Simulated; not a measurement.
# ZnInO3: the cost of one run

Method: DFT PBE, scalar-relativistic, plane waves, PAW.

### Step 1. The structure to begin with

The structure is hexagonal, space group P-62m (No. 189). Conventional cell: a = 3.431 Å, b = 3.431 Å, c = 6.513 Å, α = 90.00°, β = 90.00°, γ = 120.00°. Around Zn (site symmetry -62m) lie 6 O at 1.46 to 1.98 Å. In (site symmetry -62m) is surrounded by 2 Zn at 3.26 Å and 6 In at 3.43 Å and 6 O at 3.57 Å. 

Coordinates:

```xyz
5
Lattice="3.4314 0.0000 0.0000 -1.7157 2.9717 0.0000 0.0000 0.0000 6.5126" Properties=species:S:1:pos:R:3 pbc="T T T"
Zn    0.0000    0.0000    0.0000
In    0.0000    0.0000    3.2563
O     1.9750    0.0000    0.0000
O    -0.9875    1.7104    0.0000
O     0.7282    1.2612    0.0000
```

Recipe of the guess: random cell by space group and Wyckoff sites (P-62m, No. 189). Its size is a rough estimate.

### Step 2. The guess as it stands, on a coarse mesh

File input.yaml:

```yaml
crystal:
  lattice:
    - [3.43140629, 0.0, 0.0]
    - [-1.71570314, 2.97168502, 0.0]
    - [0.0, 0.0, 6.51264337]
  atoms:
    - { symbol: Zn, position: [0.0, 0.0, 0.0] }
    - { symbol: In, position: [0.0, 0.0, 0.5] }
    - { symbol: O, position: [0.57557905, 0.0, 0.0] }
    - { symbol: O, position: [0.0, 0.57557905, 0.0] }
    - { symbol: O, position: [0.42442095, 0.42442095, 0.0] }
basis:
  ecutwfc: 420
kpoints:
  mp_grid: { grid: [6, 6, 4] }
hamiltonian:
  xc: pbe
scf:
  occupations: { method: gaussian, width: 0.1 }
  lower_state_search: "off"
output:
  forces: true
  stress: true
  eigenvalues: true
```

Launch:

```bash
dft run input.yaml --threads 1 --pin off --max-ram 2560MiB --backend cpu --events-out ev --progress --plain --runs-dir out
```

What time and memory should one allow on 1 thread of AMD EPYC 9R45 (Zen 5), shared host?

About 1.2 s, with a peak of 0.39 GiB.
